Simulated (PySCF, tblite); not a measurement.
**C6H16BNO: geometry, infrared bands and NMR shifts**

What infrared bands and NMR shifts should C6H16BNO (`C[C@@H]1CC[C@H]1[N@@H+](C)[BH2-]O`) show?

The runs use tblite 0.8.0 and PySCF 2.14.0, with density-fitted response routines of our own; the level of theory stands in each step. All values are computed, except where a source is named. Atoms are numbered from 0 throughout.

## (1) Starting geometry

25 atoms, charge 0, multiplicity 1; geometry from: force field or distance geometry start.

Bonds of the start (Å): C0–C1 1.51, C1–C2 1.53, C2–C3 1.53, C3–C4 1.54, C4–N5 1.44, N5–C6 1.44, N5–B7 1.54, B7–O8 1.48, C4–C1 1.52, C0–H9 1.09, C0–H10 1.11, C0–H11 1.11, C1–H12 1.08, C2–H13 1.10, C2–H14 1.10, C3–H15 1.10, C3–H16 1.10, C4–H17 1.09, N5–H18 1.03, C6–H19 1.12, C6–H20 1.12, C6–H21 1.11, B7–H22 1.19, B7–H23 1.19, O8–H24 0.99.

## (2) Geometry optimisation with GFN2-xTB

The job: settings as JSON, then the geometry in Å.

```
{"job": {"kind": "relax", "xc": "GFN2-xTB", "basis": "xTB"}, "charge": 0, "multiplicity": 1}
C      2.288300    -1.195000    -0.520600
C      1.315200    -0.085100    -0.825200
C      1.860800     1.323700    -0.610600
C      0.401400     1.684800    -0.301200
C      0.326500     0.259400     0.278200
N     -1.011700    -0.241900     0.104100
C     -1.185400    -1.594400     0.556800
B     -2.020100     0.628200     0.875700
O     -3.394300     0.408200     0.377000
H      2.984900    -0.855800     0.251300
H      1.797500    -2.117100    -0.136100
H      2.763400    -1.490900    -1.475900
H      0.799600    -0.127700    -1.778400
H      2.469300     1.463800     0.292900
H      2.257600     1.805500    -1.517000
H      0.253900     2.483000     0.448200
H     -0.144900     1.764500    -1.247600
H      0.771100     0.203000     1.272600
H     -1.268800    -0.153800    -0.892800
H     -1.005400    -1.709000     1.658100
H     -2.256100    -1.855700     0.352500
H     -0.591700    -2.333900    -0.018400
H     -1.950500     0.459700     2.055200
H     -1.767400     1.758600     0.618600
H     -3.704100    -0.458000     0.749100
```

Launch:

```console
> OMP_NUM_THREADS=1 python probes_run.py task.json out
```

One launch serves the whole session: the jobs run in the order shown.

Log:

```text
step      E/eV     max force
  0    -794.93187    2.984
  1    -795.33566    1.797
  2    -795.54067    0.828
  3    -795.67370    0.502
  4    -795.75454    0.459
  5    -795.80690    0.450
  6    -795.85099    0.428
  7    -795.89335    0.379
  8    -795.92359    0.349
  9    -795.94401    0.319
 10    -795.95915    0.276
 11    -795.97394    0.285
 12    -795.98919    0.267
 13    -796.00439    0.280
 14    -796.01909    0.353
 15    -796.03191    0.296
 16    -796.04187    0.187
 17    -796.04927    0.187
 18    -796.05544    0.176
 19    -796.06219    0.182
 20    -796.06963    0.188
 21    -796.07668    0.152
 22    -796.08279    0.141
 23    -796.08827    0.128
 24    -796.09306    0.140
 25    -796.09732    0.144
 26    -796.10203    0.142
 27    -796.10775    0.145
 28    -796.11382    0.155
 29    -796.11888    0.144
 30    -796.12235    0.130
 31    -796.12511    0.116
 32    -796.12803    0.122
 33    -796.13091    0.120
 34    -796.13346    0.094
 35    -796.13593    0.106
 36    -796.13867    0.110
 37    -796.14166    0.123
 38    -796.14442    0.092
 39    -796.14663    0.107
 40    -796.14848    0.106
 41    -796.15017    0.109
 42    -796.15183    0.085
 43    -796.15332    0.069
 44    -796.15436    0.072
 45    -796.15526    0.066
 46    -796.15630    0.080
 47    -796.15723    0.062
 48    -796.15809    0.063
 49    -796.15888    0.060
 50    -796.15972    0.056
 51    -796.16060    0.061
 52    -796.16155    0.062
 53    -796.16238    0.062
 54    -796.16300    0.045
 55    -796.16345    0.053
 56    -796.16392    0.045
 57    -796.16462    0.072
 58    -796.16545    0.071
 59    -796.16616    0.049
 60    -796.16670    0.045
 61    -796.16722    0.051
 62    -796.16784    0.067
 63    -796.16852    0.057
 64    -796.16914    0.048
 65    -796.16965    0.042
 66    -796.17011    0.060
 67    -796.17055    0.053
 68    -796.17092    0.042
 69    -796.17123    0.042
 70    -796.17155    0.048
 71    -796.17193    0.054
 72    -796.17238    0.045
 73    -796.17284    0.042
 74    -796.17323    0.037
 75    -796.17356    0.047
 76    -796.17388    0.037
 77    -796.17425    0.045
 78    -796.17469    0.047
 79    -796.17513    0.061
 80    -796.17546    0.053
 81    -796.17567    0.029
 82    -796.17583    0.026
 83    -796.17601    0.037
 84    -796.17621    0.044
 85    -796.17637    0.031
 86    -796.17649    0.019
 87    -796.17658    0.023
 88    -796.17668    0.034
 89    -796.17679    0.034
 90    -796.17691    0.022
 91    -796.17703    0.027
 92    -796.17718    0.028
 93    -796.17734    0.038
 94    -796.17753    0.036
 95    -796.17774    0.032
 96    -796.17798    0.036
 97    -796.17822    0.033
 98    -796.17840    0.025
 99    -796.17853    0.022
100    -796.17867    0.024
101    -796.17886    0.030
102    -796.17910    0.031
103    -796.17927    0.020
104    -796.17934    0.013
105    -796.17938    0.013
106    -796.17942    0.013
107    -796.17946    0.013
108    -796.17950    0.012
109    -796.17954    0.012
110    -796.17958    0.013
111    -796.17963    0.014
112    -796.17967    0.013
113    -796.17971    0.010
114    -796.17974    0.012
115    -796.17976    0.012
116    -796.17979    0.008
```

Step by step: (not every step is listed)

```
step  energy from step 0 (eV)  largest force (eV/Å)
   0                   0.0000                2.9836
   1                  -0.4038                1.7968
   2                  -0.6088                0.8281
   3                  -0.7418                0.5016
   4                  -0.8227                0.4594
   5                  -0.8750                0.4495
   6                  -0.9191                0.4281
   7                  -0.9615                0.3793
   8                  -0.9917                0.3494
  18                  -1.1236                0.1760
  28                  -1.1820                0.1549
  38                  -1.2125                0.0920
  48                  -1.2262                0.0634
  58                  -1.2336                0.0709
  68                  -1.2391                0.0421
  78                  -1.2428                0.0475
  88                  -1.2448                0.0345
  98                  -1.2465                0.0246
 108                  -1.2476                0.0119
 111                  -1.2478                0.0138
 112                  -1.2478                0.0134
 113                  -1.2478                0.0102
 114                  -1.2479                0.0115
 115                  -1.2479                0.0119
 116                  -1.2479                0.0083
```

Close pairs (by a distance rule), those that changed most:

```
  bond  before (Å)  after (Å)  change (Å)
 N5–B7       1.539      1.756      +0.217
 B7–O8       1.478      1.420      -0.059
O8–H24       0.992      0.955      -0.038
C6–H20       1.121      1.088      -0.033
C6–H19       1.122      1.089      -0.033
 C1–C4       1.521      1.548      +0.027
C0–H10       1.113      1.088      -0.025
 N5–C6       1.437      1.457      +0.020
```

The end geometry stands in the next job.

## (3) Infrared spectrum with GFN2-xTB

The job: settings as JSON, then the geometry in Å.

```
{"job": {"kind": "ir", "xc": "GFN2-xTB", "basis": "xTB"}, "charge": 0, "multiplicity": 1}
C      2.379035    -1.180406    -0.203114
C      1.360722    -0.199001    -0.754489
C      1.836504     1.252825    -0.951252
C      0.571354     1.754049    -0.239038
C      0.274892     0.319253     0.219794
N     -1.087723    -0.151382     0.038722
C     -1.210879    -1.593768     0.203881
B     -2.243549     0.692655     1.056758
O     -3.510413     0.243131     0.600486
H      2.817913    -0.795400     0.714688
H      1.918604    -2.141905     0.014775
H      3.178400    -1.338703    -0.924350
H      0.915371    -0.597804    -1.669692
H      2.745425     1.467318    -0.394137
H      1.968515     1.577916    -1.980578
H      0.713682     2.483407     0.552769
H     -0.184905     2.127871    -0.924443
H      0.542905     0.150960     1.264765
H     -1.419046     0.105250    -0.888196
H     -0.926233    -1.856867     1.221621
H     -2.249311    -1.876915     0.044364
H     -0.579467    -2.142954    -0.498467
H     -1.916244     0.369612     2.162067
H     -2.053072     1.830004     0.772101
H     -3.853415    -0.475000     1.127485
```

Log:

```text
mode    cm-1     km/mol
  1      52.5      1.57
  2      70.2      8.36
  3      92.9      1.48
  4     135.0      5.13
  5     193.9      0.55
  6     220.8      1.23
  7     233.0      4.38
  8     236.8      6.50
  9     262.5      1.84
 10     343.7     15.14
 11     370.1      1.28
 12     373.1     41.71
 13     434.7     29.81
 14     484.3     71.65
 15     546.3    194.82
 16     659.3      3.35
 17     810.7     51.52
 18     819.8     25.74
 19     847.2      6.46
 20     928.7     53.98
 21     939.1     16.91
 22     951.4      4.39
 23     963.6     76.43
 24     983.1      2.79
 25    1011.4     41.55
 26    1028.4    103.17
 27    1034.7      0.79
 28    1068.6    158.60
 29    1091.5      5.06
 30    1097.5     56.91
 31    1122.8    100.18
 32    1135.6     11.27
 33    1147.6      3.06
 34    1160.8      4.24
 35    1166.9     36.02
 36    1180.8      3.59
 37    1206.0      4.66
 38    1228.8      3.68
 39    1231.4    127.36
 40    1244.6      3.30
 41    1248.4      0.04
 42    1255.3      0.47
 43    1301.5      7.36
 44    1333.2      2.38
 45    1378.3     46.06
 46    1403.5      0.30
 47    1413.8      4.28
 48    1473.9      1.41
 49    1479.7      3.26
 50    1482.8     11.95
 51    1487.7      1.27
 52    1496.9      3.67
 53    1502.3      2.59
 54    2380.0    270.75
 55    2482.4    222.87
 56    2946.7     27.48
 57    2969.3     23.83
 58    2970.7     50.58
 59    3011.8     15.48
 60    3024.4      9.64
 61    3026.3      7.09
 62    3028.7     66.62
 63    3030.7     29.62
 64    3032.8     44.29
 65    3034.7      5.91
 66    3039.0     45.78
 67    3041.5     39.85
 68    3345.9      1.81
 69    3671.6      2.56
```

The strongest bands and the atoms that carry them (share of the mass-weighted mode):

```
cm⁻¹  km/mol                         atoms
 546   194.8              N5 37 %, B7 19 %
 964    76.4    B7 26 %, O8 17 %, H22 17 %
1028   103.2  H18 19 %, H15 14 %, H20 13 %
1069   158.6            H22 31 %, H23 18 %
1123   100.2   H24 51 %, H23 20 %, B7 12 %
1231   127.4   H22 42 %, H23 38 %, B7 13 %
2380   270.8                      H22 93 %
2482   222.9                      H23 93 %
```

## (4) Nuclear shieldings: PBE0/pcSseg-1

Same as in step 3 but for these lines:

```diff
@@ -1,2 +1,2 @@
-{"job": {"kind": "ir", "xc": "GFN2-xTB", "basis": "xTB"}, "charge": 0, "multiplicity": 1}
+{"job": {"kind": "nmr", "xc": "PBE0", "basis": "pcSseg-1"}, "charge": 0, "multiplicity": 1}
 C      2.379035    -1.180406    -0.203114
```

Method: GIAO PBE0/pcSseg-1 NMR shielding, non-relativistic, gas phase.

Log:

```text
coarse grid: 19672 points
cycle   1  E = -392.3962070335  dE =  1.013e+00  |g| = 7.917e-01  |ddm| = 4.244e+00
cycle   2  E = -392.2741528979  dE =  1.221e-01  |g| = 1.150e+00  |ddm| = 2.074e+00
cycle   3  E = -392.5288783925  dE = -2.547e-01  |g| = 1.212e-01  |ddm| = 1.434e+00
cycle   4  E = -392.5317443067  dE = -2.866e-03  |g| = 3.961e-02  |ddm| = 1.351e-01
cycle   5  E = -392.5321115015  dE = -3.672e-04  |g| = 8.744e-03  |ddm| = 4.285e-02
cycle   6  E = -392.5321283425  dE = -1.684e-05  |g| = 2.952e-03  |ddm| = 1.080e-02
cycle   7  E = -392.5321302024  dE = -1.860e-06  |g| = 5.653e-04  |ddm| = 2.550e-03
final grid: 186608 points
cycle   8  E = -392.5958343042  dE = -8.916e-05  |g| = 1.052e-02  |ddm| = 4.758e-02
cycle   9  E = -392.5958247166  dE =  9.588e-06  |g| = 1.239e-02  |ddm| = 2.003e-02
cycle  10  E = -392.5958617926  dE = -3.708e-05  |g| = 1.257e-03  |ddm| = 1.162e-02
cycle  11  E = -392.5958621030  dE = -3.104e-07  |g| = 3.240e-04  |ddm| = 1.464e-03
cycle  12  E = -392.5958621205  dE = -1.748e-08  |g| = 9.888e-05  |ddm| = 3.129e-04
cycle  13  E = -392.5958621224  dE = -1.932e-09  |g| = 2.934e-05  |ddm| = 1.068e-04
cycle  14  E = -392.5958621226  dE = -1.811e-10  |g| = 6.755e-06  |ddm| = 2.993e-05
converged SCF energy = -392.5958621226

GIAO shielding tensors (ppm)
atom      isotropic    diamagn.    paramagn.     s11        s22        s33       span
  0 C      162.568     246.006     -83.437    148.876    153.281    185.548     36.671
  1 C      147.653     250.501    -102.849    135.805    141.382    165.771     29.966
  2 C      163.652     254.027     -90.374    146.600    161.555    182.802     36.202
  3 C      160.419     249.669     -89.250    149.115    152.298    179.844     30.729
  4 C      127.094     249.453    -122.359    109.224    124.675    147.384     38.160
  5 N      173.460     323.458    -149.998    134.268    175.482    210.631     76.363
  6 C      154.217     249.579     -95.361    133.953    145.794    182.904     48.951
  7 B      101.106     189.683     -88.577     86.802    101.209    115.306     28.504
  8 O      293.301     382.272     -88.971    252.375    290.888    336.639     84.265
  9 H       30.732      30.757      -0.025     27.228     29.322     35.645      8.417
 10 H       30.426      30.592      -0.166     25.488     29.551     36.238     10.750
 11 H       30.394      28.448       1.946     26.151     27.304     37.727     11.576
 12 H       29.669      34.350      -4.680     28.215     28.776     32.017      3.801
 13 H       30.439      32.059      -1.620     27.304     28.440     35.572      8.268
 14 H       29.654      30.989      -1.335     25.953     26.733     36.276     10.323
 15 H       29.228      31.049      -1.820     24.968     27.034     35.682     10.714
 16 H       29.779      32.579      -2.800     25.814     29.361     34.163      8.348
 17 H       29.237      35.109      -5.872     26.195     30.097     31.420      5.224
 18 H       30.126      36.867      -6.741     24.850     29.278     36.250     11.399
 19 H       30.054      32.109      -2.055     26.731     27.459     35.971      9.240
 20 H       28.769      31.158      -2.389     23.466     28.214     34.628     11.163
 21 H       29.375      32.409      -3.034     24.521     29.153     34.451      9.930
 22 H       29.075      32.779      -3.703     25.224     30.122     31.879      6.655
 23 H       28.567      31.845      -3.278     24.029     29.179     32.492      8.462
 24 H       30.664      30.575       0.088     23.473     26.666     41.851     18.378
```

Run time: 81 s. Hardware: 1 thread of Arm Neoverse V1, shared host; peak memory 1.1 GiB.

Shifts follow as δ = σ(reference) − σ, with reference shieldings (ppm) from runs at the same level and on the same kind of geometry: 1H TMS 31.72, 13C TMS 186.9, 15N NH3 267.7, 17O H2O 336.1, 11B BF3·OEt2 100.1. The references are single molecules in the gas phase, so shifts against H2O, NH3, PH3, H3PO4 or CFCl3 are not on the usual liquid scales and can be off by tens of ppm. Atoms listed in one row are averaged.

```
        atoms                                     environment  σ (ppm)  δ (ppm)  δ scaled to CDCl3
           C4                              sp3 CH bonded to N    127.1     59.8               56.5
           C1                                sp3 CH in a ring    147.7     39.3               36.4
           C6                       methyl carbon bonded to N    154.2     32.7               30.0
           C3                               sp3 CH2 in a ring    160.4     26.5               24.0
           C0                                   methyl carbon    162.6     24.4               21.9
           C2                               sp3 CH2 in a ring    163.7     23.3               20.8
          H23              hydrogen on a boron bonded to N, O    28.57     3.15                  –
          H22              hydrogen on a boron bonded to N, O    29.08     2.64                  –
          H15                hydrogen on an sp3 CH2 in a ring    29.23     2.49               2.45
          H17               hydrogen on an sp3 CH bonded to N    29.24     2.48               2.44
H19, H20, H21         hydrogen on a methyl carbon bonded to N    29.40     2.32               2.29
          H14                hydrogen on an sp3 CH2 in a ring    29.65     2.06               2.05
          H12                 hydrogen on an sp3 CH in a ring    29.67     2.05               2.04
          H16                hydrogen on an sp3 CH2 in a ring    29.78     1.94               1.93
          H18  hydrogen on a donor nitrogen of a Lewis adduct    30.13     1.59                  –
          H13                hydrogen on an sp3 CH2 in a ring    30.44     1.28               1.31
 H9, H10, H11                     hydrogen on a methyl carbon    30.52     1.20               1.24
          H24               hydrogen on an oxygen bonded to B    30.66     1.05                  –
           N5                donor nitrogen of a Lewis adduct    173.5     94.3                  –
           B7                       boron bonded to N, O, 2 H    101.1     -1.0                  –
           O8                           oxygen bonded to B, H    293.3     42.8                  –
```

The scaled column applies a straight-line fit of computed shieldings to shifts measured in CDCl3 (root-mean-square error 0.16 ppm for H, 1.9 ppm for C).

Charges from the same density, by scheme (e):

```
atoms  Mulliken    IAO  Hirshfeld  ESP fit
   C0     -0.17  -0.42      -0.12    -0.58
   C1     -0.33  -0.12      -0.02     0.38
   C2     -0.14  -0.27      -0.07    -0.34
   C3     -0.13  -0.26      -0.07    -0.02
   C4     -0.06  -0.02       0.03    -0.13
   N5     -0.49  -0.18      -0.02    -0.18
   C6     -0.11  -0.31      -0.05    -0.42
   B7      0.26  -0.01       0.02     0.41
   O8     -0.50  -0.62      -0.31    -0.74
```

Mayer bond orders: C0–C1 1.03, C1–C2 1.01, C2–C3 1.06, C3–C4 1.04, C4–N5 0.89, N5–C6 0.95, N5–B7 0.47, B7–O8 1.03, C4–C1 0.95.

Ring of atoms C1, C2, C3, C4: NICS(0) -1.6, NICS(1) -1.2, NICS(1)zz 3.7 ppm (means of both faces).

## (5) Summary of results

| quantity | value |
| --- | --- |
| strongest single infrared mode (GFN2-xTB) | 2380 cm⁻¹, 271 km/mol |
| zero-point energy (GFN2-xTB) | 137.8 kcal/mol |
| 13C shifts against TMS (PBE0/pcSseg-1) | 59.8, 39.3, 32.7, 26.5, 24.4, 23.3 ppm |
| 1H shifts against TMS (PBE0/pcSseg-1, means over atoms taken as alike) | 3.15, 2.64, 2.49, 2.48, 2.32, 2.06, 2.05, 1.94, 1.59, 1.28, 1.20, 1.05 ppm |
| 15N shifts against NH3 (PBE0/pcSseg-1) | 94.3 ppm |
| 11B shifts against BF3·OEt2 (PBE0/pcSseg-1) | -1.0 ppm |
| 17O shifts against H2O (PBE0/pcSseg-1) | 42.8 ppm |

What this shows: Over 116 steps the energy fell by 1.248 eV; of the close pairs, N5–B7 changed most, 1.539 to 1.756 Å. No mode is imaginary among the 69: a minimum at this level. The strongest single mode, at 2380 cm⁻¹, moves mainly H22. GFN2-xTB is a fitted tight-binding method: band positions and strengths are rough. Its intensities can rank the bands wrongly. At PBE0/pcSseg-1: The largest span, 84 ppm, is at O8, where the paramagnetic term is -89 ppm.
